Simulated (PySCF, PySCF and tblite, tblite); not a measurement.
**C5HBrN2O2: a path driven as rotation about a bond, and NMR exchange**

How fast is rotation about a bond in C5HBrN2O2 (`N#CC(=O)/C(Br)=C(\O)C#N`), and when do the exchanging lines merge?

Computed with tblite 0.8.0 (tight binding) and PySCF 2.14.0 (DFT, with response routines of our own); each step states its level. Atoms count from 0 throughout.

## 1. The molecule as given

11 atoms, charge 0, multiplicity 1; geometry from: force field or distance geometry start.

Bonds of the start (Å): C1–C2 1.47, C2–C4 1.49, C2–O3 1.25, C4–Br5 1.88, C4–C6 1.36, C6–C8 1.44, C6–O7 1.39, C8–N9 1.15, N0–C1 1.15, O7–H10 0.99.

## 2. GFN2-xTB relaxation, start minimum

Job settings and geometry (Å):

```
{"job": {"xc": "GFN2-xTB", "basis": "xTB", "kind": "relax"}, "charge": 0, "multiplicity": 1}
N     -3.450600    -1.124400    -0.712600
C     -2.486200    -0.512700    -0.549900
C     -1.239200     0.221000    -0.318500
O     -1.266900     1.458800    -0.459100
C      0.029000    -0.469100     0.060400
Br    -0.019700    -2.340300     0.229700
C      1.145900     0.279100     0.239300
O      1.201900     1.664500     0.118900
C      2.394500    -0.339400     0.602800
N      3.386000    -0.848100     0.896200
H      0.310700     2.013300    -0.133200
```

Launch:

```bash
$ OMP_NUM_THREADS=1 python ens_run.py task.json out
```

The driver reads the study from task.json and runs its stages one after another.

The log of the run:

```text
step      E/eV     max force
  0    -792.64652    2.610
  1    -792.73627    3.278
  2    -792.76349    2.492
  3    -792.83115    1.298
  4    -792.85304    0.515
  5    -792.86521    0.507
  6    -792.86964    0.902
  7    -792.87471    0.642
  8    -792.87753    0.123
  9    -792.87811    0.089
 10    -792.87930    0.130
 11    -792.87972    0.087
 12    -792.88020    0.071
 13    -792.88092    0.120
 14    -792.88191    0.149
 15    -792.88277    0.143
 16    -792.88335    0.086
 17    -792.88385    0.088
 18    -792.88436    0.114
 19    -792.88486    0.112
 20    -792.88523    0.059
 21    -792.88545    0.051
 22    -792.88559    0.048
 23    -792.88569    0.059
 24    -792.88577    0.041
 25    -792.88582    0.022
 26    -792.88586    0.025
 27    -792.88592    0.043
 28    -792.88599    0.044
 29    -792.88603    0.026
 30    -792.88605    0.008
 31    -792.88605    0.007
 32    -792.88605    0.010
 33    -792.88606    0.007
 34    -792.88606    0.004
 35    -792.88606    0.003
 36    -792.88606    0.006
 37    -792.88606    0.007
 38    -792.88606    0.006
 39    -792.88607    0.002
```

Relaxing gained 0.240 eV and moved the atoms by 0.07 Å on average (rms).

## 3. Relaxed scan, rotation

Job settings and geometry (Å):

```
{"job": {"xc": "GFN2-xTB", "basis": "xTB", "coordinate": [["t", [4, 6, 7, 10], 0.5], ["t", [8, 6, 7, 10], 0.5]], "kind": "drive"}, "charge": 0, "multiplicity": 1}
N     -3.357280    -1.179849    -0.686369
C     -2.408830    -0.562832    -0.522223
C     -1.242361     0.275351    -0.328132
O     -1.303145     1.491892    -0.466766
C     -0.014847    -0.407903     0.035347
Br    -0.021923    -2.295897     0.226610
C      1.137921     0.315381     0.238044
O      1.220928     1.623909     0.124678
C      2.346646    -0.357310     0.596183
N      3.313157    -0.897306     0.882773
H      0.335158     1.997235    -0.126111
```

The log of the run:

```text
point  coordinate     E/eV
  0    104.300     -792.84970
  1    118.900     -792.74931
  2    133.700     -792.61018
  3    148.800     -792.46680
  4    164.200     -792.35864
  5    179.800     -792.30368
  6    195.300     -792.31039
  7    210.500     -792.36197
  8    225.600     -792.43164
  9    240.500     -792.49742
 10    255.300     -792.54378
 11    270.000     -792.56159
```

The highest point is number 5, 12.6 kcal/mol above the first.

## 4. Nudged elastic band, leg 1

The job, as its differences from that of step 3:

```diff
@@ -1,2 +1,2 @@
-{"job": {"xc": "GFN2-xTB", "basis": "xTB", "coordinate": [["t", [4, 6, 7, 10], 0.5], ["t", [8, 6, 7, 10], 0.5]], "kind": "drive"}, "charge": 0, "multiplicity": 1}
+{"job": {"xc": "GFN2-xTB", "basis": "xTB", "kind": "neb"}, "charge": 0, "multiplicity": 1}
 N     -3.357280    -1.179849    -0.686369
```

The log of the run:

```text
image   E - E0 / eV
  0       0.0000
  1       0.0567
  2       0.2751
  3       0.5858
  4       0.5068
  5       0.3685
  6       0.3228
```

The highest point is number 3, 13.5 kcal/mol above the first.

## 5. Saddle search, leg 1

Job settings and geometry (Å):

```
{"job": {"xc": "GFN2-xTB", "basis": "xTB", "kind": "saddle"}, "charge": 0, "multiplicity": 1}
N     -3.341084    -1.365018    -0.840510
C     -2.452657    -0.685266    -0.603272
C     -1.370392     0.245496    -0.320525
O     -1.535097     1.440192    -0.346360
C     -0.083644    -0.398385     0.029847
Br    -0.107136    -2.248237     0.422856
C      1.077242     0.305540     0.109978
O      1.176835     1.585848    -0.309437
C      2.278884    -0.327729     0.546509
N      3.257820    -0.792961     0.917002
H      1.099230     2.240519     0.393913
```

The log of the run:

```text
step      E/eV     max force
  0    -792.30029   0.0145
  1    -792.30159   0.2586
  2    -792.30119   0.0703
  3    -792.30070   0.0091
  4    -792.30116   0.0244
  5    -792.30153   0.0287
  6    -792.30182   0.0172
  7    -792.30204   0.0469
  8    -792.30193   0.0073
  9    -792.30204   0.0153
 10    -792.30210   0.0169
 11    -792.30210   0.0014
lowest wavenumbers (cm-1): -547.5 29.9 74.4 99.1 114.7 186.4
```

Point group C1; 1 imaginary mode, 548i cm⁻¹, carried by H10. Steps downhill from it reached both ends.

## 6. Shieldings, start: PBE0/pcSseg-1 in dimethylsulfoxide

Job settings and geometry (Å):

```
{"job": {"kind": "nmr", "xc": "PBE0", "basis": "pcSseg-1", "solvent": "dimethylsulfoxide", "pop": false}, "charge": 0, "multiplicity": 1}
N     -3.357280    -1.179849    -0.686369
C     -2.408830    -0.562832    -0.522223
C     -1.242361     0.275351    -0.328132
O     -1.303145     1.491892    -0.466766
C     -0.014847    -0.407903     0.035347
Br    -0.021923    -2.295897     0.226610
C      1.137921     0.315381     0.238044
O      1.220928     1.623909     0.124678
C      2.346646    -0.357310     0.596183
N      3.313157    -0.897306     0.882773
H      0.335158     1.997235    -0.126111
```

The log of the run:

```text
coarse grid: 56304 points
cycle   1  E = -3023.8228226672  dE =  7.986e-01  |g| = 1.233e+00  |ddm| = 3.892e+00
cycle   2  E = -3022.9967667992  dE =  8.261e-01  |g| = 2.294e+00  |ddm| = 2.834e+00
cycle   3  E = -3024.0263575098  dE = -1.030e+00  |g| = 3.402e-01  |ddm| = 2.292e+00
cycle   4  E = -3024.0445858705  dE = -1.823e-02  |g| = 1.287e-01  |ddm| = 3.104e-01
cycle   5  E = -3024.0472988356  dE = -2.713e-03  |g| = 3.983e-02  |ddm| = 1.105e-01
cycle   6  E = -3024.0475627354  dE = -2.639e-04  |g| = 1.067e-02  |ddm| = 3.014e-02
cycle   7  E = -3024.0475804395  dE = -1.770e-05  |g| = 4.946e-03  |ddm| = 1.048e-02
cycle   8  E = -3024.0475855765  dE = -5.137e-06  |g| = 8.806e-04  |ddm| = 4.109e-03
final grid: 118888 points
cycle   9  E = -3024.0475724936  dE =  3.675e-07  |g| = 1.672e-03  |ddm| = 2.750e-03
cycle  10  E = -3024.0475703351  dE =  2.159e-06  |g| = 3.592e-03  |ddm| = 3.626e-03
cycle  11  E = -3024.0475730584  dE = -2.723e-06  |g| = 2.309e-04  |ddm| = 2.582e-03
cycle  12  E = -3024.0475730680  dE = -9.610e-09  |g| = 5.281e-05  |ddm| = 1.803e-04
cycle  13  E = -3024.0475730686  dE = -5.243e-10  |g| = 6.669e-06  |ddm| = 4.427e-05
converged SCF energy = -3024.0475730686

GIAO shielding tensors (ppm)
atom      isotropic    diamagn.    paramagn.     s11        s22        s33       span
  0 N      -50.450     339.231    -389.682   -206.664   -174.286    229.599    436.264
  1 C       69.200     260.393    -191.193    -48.432    -35.794    291.825    340.257
  2 C       10.546     242.222    -231.676    -90.078     40.698     81.019    171.097
  3 O     -215.681     399.930    -615.611   -629.741   -360.122    342.819    972.560
  4 C       56.977     259.769    -202.792    -40.018     90.636    120.313    160.331
  5 Br    2046.774    3120.447   -1073.674   1629.277   1662.974   2848.070   1218.793
  6 C       28.474     244.104    -215.629    -72.088     60.115     97.395    169.483
  7 O      143.251     388.290    -245.038    -16.868    149.484    297.139    314.007
  8 C       68.349     259.645    -191.296    -46.836    -40.137    292.021    338.857
  9 N      -62.400     339.528    -401.928   -212.453   -193.642    218.896    431.349
 10 H       18.479      29.265     -10.786      7.508     18.950     28.980     21.473
```

Run time: 28 s. Hardware: 1 thread of Arm Neoverse V1, shared host; peak memory 0.99 GiB.

This run: HOMO -7.84 eV, LUMO -3.79 eV; dipole 1.74 D.

## 7. Shieldings, saddle of leg 1: PBE0/pcSseg-1 in dimethylsulfoxide

Job settings and geometry (Å):

```
{"job": {"kind": "nmr", "xc": "PBE0", "basis": "pcSseg-1", "solvent": "dimethylsulfoxide", "pop": false}, "charge": 0, "multiplicity": 1}
N     -3.292315    -1.365709    -0.968373
C     -2.436461    -0.679517    -0.645632
C     -1.382604     0.249582    -0.268115
O     -1.559830     1.441763    -0.232466
C     -0.095424    -0.396972     0.080493
Br    -0.132888    -2.233322     0.528210
C      1.070972     0.299714     0.111305
O      1.163723     1.569223    -0.345184
C      2.282361    -0.330089     0.523684
N      3.270250    -0.794390     0.870409
H      1.112215     2.239717     0.345670
```

The log of the run:

```text
coarse grid: 56304 points
cycle   1  E = -3023.7883003349  dE =  7.707e-01  |g| = 1.267e+00  |ddm| = 3.868e+00
cycle   2  E = -3022.9071646518  dE =  8.811e-01  |g| = 2.372e+00  |ddm| = 3.260e+00
cycle   3  E = -3024.0077061550  dE = -1.101e+00  |g| = 3.499e-01  |ddm| = 2.632e+00
cycle   4  E = -3024.0262203964  dE = -1.851e-02  |g| = 1.418e-01  |ddm| = 3.280e-01
cycle   5  E = -3024.0295087243  dE = -3.288e-03  |g| = 3.994e-02  |ddm| = 1.312e-01
cycle   6  E = -3024.0297651145  dE = -2.564e-04  |g| = 1.237e-02  |ddm| = 3.500e-02
cycle   7  E = -3024.0297908622  dE = -2.575e-05  |g| = 6.277e-03  |ddm| = 1.309e-02
cycle   8  E = -3024.0297985239  dE = -7.662e-06  |g| = 1.002e-03  |ddm| = 4.933e-03
final grid: 118888 points
cycle   9  E = -3024.0298185332  dE =  3.157e-07  |g| = 1.713e-03  |ddm| = 3.410e-03
cycle  10  E = -3024.0298169290  dE =  1.604e-06  |g| = 3.418e-03  |ddm| = 4.273e-03
cycle  11  E = -3024.0298190748  dE = -2.146e-06  |g| = 2.759e-04  |ddm| = 2.887e-03
cycle  12  E = -3024.0298190890  dE = -1.420e-08  |g| = 5.599e-05  |ddm| = 2.459e-04
cycle  13  E = -3024.0298190896  dE = -6.280e-10  |g| = 1.976e-05  |ddm| = 5.116e-05
converged SCF energy = -3024.0298190896

GIAO shielding tensors (ppm)
atom      isotropic    diamagn.    paramagn.     s11        s22        s33       span
  0 N      -44.743     338.700    -383.443   -199.017   -172.685    237.473    436.490
  1 C       69.509     261.035    -191.527    -48.440    -33.909    290.874    339.314
  2 C       16.981     240.230    -223.250    -87.593     60.008     78.526    166.119
  3 O     -344.894     397.711    -742.605   -939.997   -450.751    356.066   1296.063
  4 C       37.220     258.616    -221.396    -62.459     62.127    111.991    174.450
  5 Br    1991.295    3120.074   -1128.779   1515.049   1729.635   2729.201   1214.152
  6 C       38.061     241.775    -203.714    -55.344     73.328     96.197    151.541
  7 O      219.588     387.535    -167.947    144.150    193.441    321.173    177.023
  8 C       66.236     260.368    -194.133    -49.884    -43.447    292.038    341.921
  9 N      -55.925     340.020    -395.945   -199.356   -180.538    212.119    411.476
 10 H       27.309      28.503      -1.194     20.451     22.235     39.240     18.789
```

It took 36 s on 1 thread of Arm Neoverse V1, shared host; peak memory 0.96 GiB.

In short: HOMO -8.13 eV, LUMO -3.79 eV; dipole 2.83 D.

Orbitals, density, ELF and potential are computed afterwards from the orbital file.

Frontier orbitals at PBE0/pcSseg-1, with the share of their density that lies nearest to each atom:

```
orbital  energy (eV)                                                 lies on
   HOMO        -8.13                Br5 41 %; C4, C6 about 18 % each; N9 8 %
   LUMO        -3.79  C2, C6 about 19 % each; O3 21 %; N0, N9 about 9 % each
```

ELF in a plane through or near 9 of the atoms.

Values, 10 rows by 14 columns:
```
0.00 0.00 0.00 0.00 0.00 0.00 0.00 0.00 0.00 0.00 0.00 0.00 0.00 0.00
0.00 0.00 0.00 0.00 0.00 0.00 0.29 0.29 0.18 0.06 0.00 0.00 0.00 0.00
0.00 0.00 0.32 0.67 0.34 0.02 0.86 0.28 0.81 0.57 0.00 0.01 0.00 0.00
0.00 0.01 0.86 0.84 0.75 0.23 0.52 0.25 0.72 0.12 0.35 0.77 0.52 0.00
0.00 0.00 0.56 0.71 0.43 0.80 0.46 0.32 0.20 0.56 0.85 0.72 0.84 0.01
0.00 0.00 0.04 0.25 0.26 0.49 0.45 0.61 0.38 0.93 0.69 0.57 0.36 0.00
0.00 0.00 0.00 0.00 0.17 0.73 0.58 0.22 0.70 0.54 0.02 0.08 0.00 0.00
0.00 0.00 0.00 0.00 0.13 0.90 0.31 0.46 0.85 0.81 0.03 0.00 0.00 0.00
0.00 0.00 0.00 0.00 0.00 0.00 0.00 0.01 0.06 0.03 0.00 0.00 0.00 0.00
0.00 0.00 0.00 0.00 0.00 0.00 0.00 0.00 0.00 0.00 0.00 0.00 0.00 0.00
```
The map spans 12.4 Å across and 9.7 Å up, centred on the molecule. Atoms in the plane (x, y in Å): C1 (2.6, 0.2), C2 (1.3, -0.5), O3 (1.3, -1.7), C4 (0.1, 0.4), Br5 (0.4, 2.2), C6 (-1.1, -0.1), C8 (-2.2, 0.8), N9 (-3.2, 1.4), H10 (-1.6, -2.0).

log10 of the density (e/Å³) in the same plane.

Values, 10 rows by 14 columns:
```
-4.0 -4.0 -4.0 -4.0 -4.0 -4.0 -3.6 -3.1 -3.2 -3.6 -4.0 -4.0 -4.0 -4.0
-4.0 -4.0 -4.0 -3.4 -3.5 -2.8 -1.8 -1.3 -1.6 -2.3 -4.0 -4.0 -4.0 -4.0
-4.0 -3.8 -2.0 -1.3 -1.5 -1.8 -0.7  0.5 -0.1 -1.3 -2.6 -2.8 -3.4 -4.0
-4.0 -2.8 -0.9  0.4  0.1 -0.9 -0.6  0.6 -0.1 -1.2 -1.1 -0.9 -1.7 -3.5
-4.0 -3.0 -1.2 -0.1  0.4  0.1 -0.2  0.4 -0.5 -0.3  0.3  0.4 -1.0 -2.8
-4.0 -4.0 -2.4 -1.6 -0.9  0.1  0.2  0.0  0.9  0.2 -0.1 -0.7 -1.6 -3.3
-4.0 -4.0 -4.0 -2.8 -1.3  0.3 -0.2 -0.7  0.6 -0.2 -1.6 -2.1 -3.0 -4.0
-4.0 -4.0 -4.0 -3.7 -1.7 -0.4 -1.0 -1.0  0.1 -0.6 -2.3 -3.9 -4.0 -4.0
-4.0 -4.0 -4.0 -4.0 -3.6 -2.7 -3.0 -2.6 -2.1 -2.4 -3.9 -4.0 -4.0 -4.0
-4.0 -4.0 -4.0 -4.0 -4.0 -4.0 -4.0 -4.0 -4.0 -4.0 -4.0 -4.0 -4.0 -4.0
```
The map spans 12.4 Å across and 9.7 Å up, centred on the molecule. Atoms in the plane (x, y in Å): C1 (2.6, 0.2), C2 (1.3, -0.5), O3 (1.3, -1.7), C4 (0.1, 0.4), Br5 (0.4, 2.2), C6 (-1.1, -0.1), C8 (-2.2, 0.8), N9 (-3.2, 1.4), H10 (-1.6, -2.0).

On the surface of density 0.002 e/bohr³ the electrostatic potential runs from -1.48 V near N0 to 3.69 V near H10.

## 8. Shieldings, end: PBE0/pcSseg-1 in dimethylsulfoxide

Job settings and geometry (Å):

```
{"job": {"kind": "nmr", "xc": "PBE0", "basis": "pcSseg-1", "solvent": "dimethylsulfoxide", "pop": false}, "charge": 0, "multiplicity": 1}
N     -3.389500    -1.459000    -0.752174
C     -2.502459    -0.755673    -0.589794
C     -1.429012     0.212054    -0.406379
O     -1.609048     1.393511    -0.577118
C     -0.142370    -0.376907    -0.004671
Br    -0.044203    -2.257031     0.216566
C      0.973197     0.379908     0.211581
O      0.960442     1.706889     0.070136
C      2.194223    -0.243257     0.599370
N      3.204444    -0.682700     0.912410
H      1.821414     2.106478     0.256767
```

The log of the run:

```text
coarse grid: 56304 points
cycle   1  E = -3023.7996564356  dE =  7.873e-01  |g| = 1.259e+00  |ddm| = 3.897e+00
cycle   2  E = -3022.8971241130  dE =  9.025e-01  |g| = 2.385e+00  |ddm| = 3.404e+00
cycle   3  E = -3024.0169735860  dE = -1.120e+00  |g| = 3.403e-01  |ddm| = 2.760e+00
cycle   4  E = -3024.0348190880  dE = -1.785e-02  |g| = 1.337e-01  |ddm| = 3.305e-01
cycle   5  E = -3024.0378488404  dE = -3.030e-03  |g| = 3.999e-02  |ddm| = 1.235e-01
cycle   6  E = -3024.0381476075  dE = -2.988e-04  |g| = 8.533e-03  |ddm| = 3.191e-02
cycle   7  E = -3024.0381567600  dE = -9.152e-06  |g| = 5.473e-03  |ddm| = 1.028e-02
cycle   8  E = -3024.0381628679  dE = -6.108e-06  |g| = 9.243e-04  |ddm| = 4.469e-03
final grid: 118888 points
cycle   9  E = -3024.0381761568  dE =  2.547e-07  |g| = 1.572e-03  |ddm| = 2.811e-03
cycle  10  E = -3024.0381745716  dE =  1.585e-06  |g| = 3.261e-03  |ddm| = 3.741e-03
cycle  11  E = -3024.0381766080  dE = -2.036e-06  |g| = 2.693e-04  |ddm| = 2.628e-03
cycle  12  E = -3024.0381766215  dE = -1.355e-08  |g| = 5.411e-05  |ddm| = 2.417e-04
cycle  13  E = -3024.0381766221  dE = -5.643e-10  |g| = 1.698e-05  |ddm| = 4.812e-05
converged SCF energy = -3024.0381766221

GIAO shielding tensors (ppm)
atom      isotropic    diamagn.    paramagn.     s11        s22        s33       span
  0 N      -40.676     338.983    -379.659   -192.188   -167.161    237.321    429.508
  1 C       69.245     260.775    -191.530    -50.243    -33.484    291.463    341.707
  2 C       18.302     238.927    -220.625    -85.174     62.424     77.657    162.830
  3 O     -315.260     397.627    -712.887   -887.940   -413.766    355.927   1243.868
  4 C       56.184     257.199    -201.014    -34.892     88.804    114.641    149.533
  5 Br    2040.403    3120.088   -1079.685   1639.651   1648.073   2833.486   1193.835
  6 C       37.821     242.599    -204.778    -50.225     61.515    102.173    152.399
  7 O      157.409     387.773    -230.364     20.836    183.266    268.125    247.289
  8 C       67.725     261.048    -193.323    -51.096    -39.913    294.185    345.280
  9 N      -61.520     339.683    -401.204   -205.726   -190.125    211.290    417.017
 10 H       24.175      27.051      -2.877     17.809     21.735     32.981     15.172
```

Wall time 28 s (1 thread of Arm Neoverse V1, shared host); peak memory 0.96 GiB.

Key values: HOMO -7.77 eV, LUMO -3.58 eV; dipole 4.68 D.

## 9. The path in numbers

Job settings and geometry (Å):

```
{"job": {"smiles": "N#CC(=O)C(Br)=C(O)C#N", "charge": 0, "mult": 1, "motion": "rotation", "what": "enol ether", "atoms": [6, 7], "drives": [{"terms": [["t", [4, 6, 7, 10], 0.5], ["t", [8, 6, 7, 10], 0.5]], "by": 180, "n": 12}], "study": "path", "level": {"kind": "nmr", "xc": "PBE0", "basis": "pcSseg-1", "solvent": "dimethylsulfoxide"}, "fields": [360, 400, 800], "first": 4, "seed": 501, "kind": "path"}, "charge": 0, "multiplicity": 1}
N     -3.357280    -1.179849    -0.686369
C     -2.408830    -0.562832    -0.522223
C     -1.242361     0.275351    -0.328132
O     -1.303145     1.491892    -0.466766
C     -0.014847    -0.407903     0.035347
Br    -0.021923    -2.295897     0.226610
C      1.137921     0.315381     0.238044
O      1.220928     1.623909     0.124678
C      2.346646    -0.357310     0.596183
N      3.313157    -0.897306     0.882773
H      0.335158     1.997235    -0.126111
```

The log of the run:

```text
stationary points (kcal/mol above the start)
  n  kind          group   xTB      DFT    lowest mode
  0  minimum      Cs       0.00     0.00      44.4
  1  saddle       C1      13.47    11.22    -547.5
  2  minimum      Cs       7.45     6.00      31.2

GFN2-xTB energies: T/K, barrier G, reaction G (kcal/mol), k forward, k back (1/s)
 150.00    12.43     7.23   4.86e-06   1.67e+05
 200.00    12.37     7.17      0.251    1.7e+07
 250.00    12.32     7.09        177   2.81e+08
 298.15    12.27     7.02   1.26e+04   1.75e+09
 350.00    12.22     6.93   3.41e+05   7.19e+09
 400.00    12.18     6.84   3.68e+06      2e+10
 500.00    12.12     6.65   1.05e+08   8.46e+10

PBE0/pcSseg-1 + D3(BJ), IEF-PCM dimethylsulfoxide energies: T/K, barrier G, reaction G (kcal/mol), k forward, k back (1/s)
 150.00    10.18     5.79    0.00907   2.46e+06
 200.00    10.13     5.72       71.2   1.28e+08
 250.00    10.07     5.65   1.63e+04   1.41e+09
 298.15    10.02     5.57   5.57e+05   6.77e+09
 350.00     9.98     5.48    8.6e+06   2.28e+10
 400.00     9.94     5.39   6.21e+07   5.48e+10
 500.00     9.88     5.21      1e+09   1.89e+11
```

Barriers by level (kcal/mol; entropies in cal/(mol K)). Zero-point and thermal terms come from xTB in every row. ΔG‡ leaves symmetry out; the rate counts equivalent paths (a factor of 2); effective ΔG‡, where given, is the barrier that would give that rate by Eyring's equation alone:

```
                                            level    ΔE‡  with zero-point    ΔH‡  ΔS‡  ΔG‡ (298 K)  ΔE of reaction  k at 298 K (1/s)  effective ΔG‡
                                         GFN2-xTB  13.47            12.55  12.69  1.4        12.27            7.44           1.3e+04          11.86
PBE0/pcSseg-1 + D3(BJ), IEF-PCM dimethylsulfoxide  11.22            10.30  10.44  1.4        10.02            6.00           5.6e+05           9.61
```

Sites that the driver pairs across this motion, and where their lines would merge (no couplings; faster rotations or exchange between molecules can average them sooner):

```
 nucleus        sites: shielding (ppm)  proton frequency (MHz)  spread (Hz)  coalescence (K)  lines at 298 K
$^{17}$O  O3: -215.7; O3 (end): -315.3                     800        10804        not given               –
 $^{1}$H  H10: 18.48; H10 (end): 24.18                     800         4557        not given               –
$^{13}$C      C6: 28.5; C6 (end): 37.8                     800         1881        not given               –
$^{13}$C      C2: 10.5; C2 (end): 18.3                     800         1560        not given               –
$^{17}$O    O7: 143.3; O7 (end): 157.4                     800         1536        not given               –
$^{15}$N    N0: -50.5; N0 (end): -40.7                     800          793        not given               –
$^{13}$C      C4: 57.0; C4 (end): 56.2                     800          160        not given               –
$^{13}$C      C8: 68.3; C8 (end): 67.7                     800          126        not given               –
```

Not given: the driver skips coalescence where one form holds under 8 % at the temperature found.

Rows that set an atom against itself at the end compare its shielding in the two forms.

Lines of quadrupolar nuclei are broad, so their coalescence could hardly be seen.

## 10. Outcome

| quantity | value |
| --- | --- |
| barrier (PBE0/pcSseg-1 + D3(BJ), IEF-PCM dimethylsulfoxide) | ΔE‡ 11.2, ΔG‡(298 K) 10.0 kcal/mol |
| barrier (GFN2-xTB) | ΔE‡ 13.5 kcal/mol |
| rate at 298 K | 5.6e+05 s⁻¹ |
| end of the path | 6.0 kcal/mol from the start |

**Reading.** DFT puts the top 11.2 kcal/mol above the start (xTB: 13.5); the rate from the DFT barrier is 5.6e+05 s⁻¹ at 298 K. An error of 1.4 kcal/mol changes that rate tenfold.
